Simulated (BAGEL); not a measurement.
# BNH3O2 (SMILES NB([O])O) at UHF/STO-3G (density fitting with qzvpp-jkfit)

Aim: the vertical electron affinity of BNH3O2 at UHF/STO-3G (density fitting with qzvpp-jkfit), from 2 runs. 

The calculation is run with BAGEL 1.2.2.

3 further runs of the same task are left out: 3 that didn't finish.

### Step 1. Starting point

The species is BNH3O2 (7 atoms), meant as a doublet with charge 0. As SMILES, `NB([O])O`. The shape is that of a GFN2-xTB optimisation. This is one conformer, not always the lowest.

Bond lengths: N1–B2 1.506 Å, B2–O3 1.288 Å, B2–O4 1.349 Å, N1–H5 1.012 Å, N1–H6 1.010 Å, O4–H7 0.956 Å. Angles: N1–B2–O3 106.4°, N1–B2–O4 117.0°, O3–B2–O4 136.4°, B2–N1–H5 113.7°, B2–N1–H6 114.1°, B2–O4–H7 114.3°, H5–N1–H6 110.5°.

### Step 2. The energy at UHF/STO-3G (density fitting with qzvpp-jkfit)

Input file job.json:

```json
{ "bagel" : [

{
  "title" : "molecule",
  "basis" : "sto-3g",
  "df_basis" : "qzvpp-jkfit",
  "angstrom" : true,
  "geometry" : [
    { "atom" : "N", "xyz" : [   -0.801780,    0.766820,    0.099020 ] },
    { "atom" : "B", "xyz" : [    0.172390,   -0.379600,    0.041570 ] },
    { "atom" : "O", "xyz" : [    0.293310,   -0.814520,    1.247550 ] },
    { "atom" : "O", "xyz" : [    0.744180,   -0.638140,   -1.152780 ] },
    { "atom" : "H", "xyz" : [   -0.367810,    1.675200,    0.000740 ] },
    { "atom" : "H", "xyz" : [   -1.411270,    0.750420,    0.904460 ] },
    { "atom" : "H", "xyz" : [    1.370990,   -1.360190,   -1.140560 ] }
  ]
},
{ "title" : "uhf", "nopen" : 1 },
{ "title" : "print", "file" : "orbitals.molden", "orbitals" : true }

]}
```

The run is started by

```
$ BAGEL_NUM_THREADS=1 BAGEL job.json > job.out
```

The program printed:

```text
* using 1 threads per process

  ===============================================================
  ===============================================================

  *** Geometry ***

  { "atom" : "N", "xyz" : [     -1.515145,      1.449080,      0.187121 ] },
  { "atom" : "B", "xyz" : [      0.325770,     -0.717340,      0.078556 ] },
  { "atom" : "O", "xyz" : [      0.554276,     -1.539220,      2.357528 ] },
  { "atom" : "O", "xyz" : [      1.406296,     -1.205910,     -2.178438 ] },
  { "atom" : "H", "xyz" : [     -0.695060,      3.165669,      0.001398 ] },
  { "atom" : "H", "xyz" : [     -2.666914,      1.418088,      1.709182 ] },
  { "atom" : "H", "xyz" : [      2.590796,     -2.570387,     -2.155346 ] },

  Number of auxiliary basis functions:      360

  Since a DF basis is specified, we compute 2- and 3-index integrals:
    o Being stored without compression. Storage requirement is 0.002 GB

  Number of basis functions:       23
  Number of electrons      :       31

    * METHOD: MOLECULE                             0.07

  *** Open-shell HF ***

  === Nuclear Repulsion ===
   108.6426610902

      * DIIS with orbital gradients will be used.

  === UHF iteration (sto-3g) ===
      0       -227.37218603          0.05770884           0.01
      1       -227.48721804          0.04739055           0.01
      2       -227.54460301          0.02492916           0.01
      3       -227.58268477          0.00904215           0.01
      4       -227.59626014          0.00717511           0.01
      5       -227.61159165          0.00459157           0.01
      6       -227.61124508          0.00409117           0.01
      7       -227.61373729          0.00148005           0.01
      8       -227.61430638          0.00165832           0.01
      9       -227.61503965          0.00065672           0.01
     10       -227.61527806          0.00048572           0.01
     11       -227.61537214          0.00036062           0.01
     12       -227.61547405          0.00021900           0.01
     13       -227.61552207          0.00007576           0.01
     14       -227.61553089          0.00002753           0.01
     15       -227.61553270          0.00001256           0.01
     16       -227.61553313          0.00000571           0.01
     17       -227.61553320          0.00000214           0.01
     18       -227.61553321          0.00000136           0.01
     19       -227.61553322          0.00000095           0.01
     20       -227.61553322          0.00000056           0.01
     21       -227.61553322          0.00000031           0.01
     22       -227.61553322          0.00000021           0.01
     23       -227.61553322          0.00000017           0.01
     24       -227.61553322          0.00000012           0.01
     25       -227.61553322          0.00000004           0.01
     26       -227.61553322          0.00000002           0.01
     27       -227.61553322          0.00000001           0.01
     28       -227.61553322          0.00000001           0.01
    * SCF iteration converged.

    * S^2 (UHF) is 0.7580

    * Permanent dipole moment:
           (   -0.552251,     0.270969,    -0.316600) a.u.

    * METHOD: UHF                                  0.37

    * METHOD: PRINT                                0.00

  ===============================================================
```

Run time: 0.6 s. Hardware: 1 thread of Arm Neoverse V2, shared host.

### Step 3. The singlet anion, same level

Input file calc.json:

```json
{ "bagel": [

{
  "title": "molecule",
  "basis": "sto-3g",
  "df_basis": "qzvpp-jkfit",
  "angstrom": true,
  "geometry": [
    { "atom": "N", "xyz": [      -0.801780,       0.766820,       0.099020 ] },
    { "atom": "B", "xyz": [       0.172390,      -0.379600,       0.041570 ] },
    { "atom": "O", "xyz": [       0.293310,      -0.814520,       1.247550 ] },
    { "atom": "O", "xyz": [       0.744180,      -0.638140,      -1.152780 ] },
    { "atom": "H", "xyz": [      -0.367810,       1.675200,       0.000740 ] },
    { "atom": "H", "xyz": [      -1.411270,       0.750420,       0.904460 ] },
    { "atom": "H", "xyz": [       1.370990,      -1.360190,      -1.140560 ] }
  ]
},

{ "title": "hf", "charge": -1 },

{ "title": "print", "file": "orbitals.molden", "orbitals": true }

]}
```

The run is started by

```
$ BAGEL_NUM_THREADS=1 BAGEL calc.json > calc.out
```

The program printed:

```text
* using 1 threads per process

  ===============================================================
  ===============================================================

  *** Geometry ***

  { "atom" : "N", "xyz" : [     -1.515145,      1.449080,      0.187121 ] },
  { "atom" : "B", "xyz" : [      0.325770,     -0.717340,      0.078556 ] },
  { "atom" : "O", "xyz" : [      0.554276,     -1.539220,      2.357528 ] },
  { "atom" : "O", "xyz" : [      1.406296,     -1.205910,     -2.178438 ] },
  { "atom" : "H", "xyz" : [     -0.695060,      3.165669,      0.001398 ] },
  { "atom" : "H", "xyz" : [     -2.666914,      1.418088,      1.709182 ] },
  { "atom" : "H", "xyz" : [      2.590796,     -2.570387,     -2.155346 ] },

  Number of auxiliary basis functions:      360

  Since a DF basis is specified, we compute 2- and 3-index integrals:
    o Being stored without compression. Storage requirement is 0.002 GB

  Number of basis functions:       23
  Number of electrons      :       31

    * METHOD: MOLECULE                             0.07

  *** RHF ***

  === Nuclear Repulsion ===
   108.6426610902

      * DIIS with orbital gradients will be used.

  === RHF iteration (sto-3g) ===
      0       -227.24734342          0.03050039           0.01
      1       -227.40798762          0.01359154           0.01
      2       -227.43280200          0.00264189           0.01
      3       -227.43437371          0.00073817           0.01
      4       -227.43455581          0.00024985           0.01
      5       -227.43458622          0.00005427           0.01
      6       -227.43458763          0.00001154           0.01
      7       -227.43458769          0.00000196           0.01
      8       -227.43458769          0.00000061           0.01
      9       -227.43458769          0.00000030           0.01
     10       -227.43458769          0.00000013           0.01
     11       -227.43458769          0.00000004           0.01
     12       -227.43458769          0.00000001           0.01
     13       -227.43458769          0.00000000           0.01
    * SCF iteration converged.

    * Permanent dipole moment:
           (   -0.357113,    -0.133901,     0.540896) a.u.

    * METHOD: HF                                   0.12

    * METHOD: PRINT                                0.00

  ===============================================================
```

Run time: 0.34 s. Hardware: 1 thread of Arm Neoverse V2, shared host.

### Step 4. Outcome

Level: UHF/STO-3G (density fitting with qzvpp-jkfit).

| quantity | value |
| --- | --- |
| doublet BNH3O2: total energy | -227.61553 Eh |
| doublet BNH3O2: dipole moment | 1.76 D |
| doublet BNH3O2: ⟨S²⟩ | 0.758 |
| singlet anion: total energy | -227.43459 Eh |
| singlet anion: HOMO energy | 2.22 eV |
| singlet anion: LUMO energy | 20.52 eV |
| singlet anion: HOMO–LUMO gap (to an unbound level, set by the basis) | 18.30 eV |
| vertical electron affinity (to the singlet anion) | -4.924 eV |

The anion lies 4.92 eV (114 kcal/mol) above the neutral: the electron isn't bound at this level, and such a value depends on the basis. Without diffuse functions anions come out too high. Hartree–Fock misses the correlation that binds many anions. In a minimal basis such a difference can be off by several eV, whatever the method. The HOMO (singlet anion) lies at positive energy, 2.22 eV: the electron is unbound at this level or held by a compact basis; values depend on the basis.
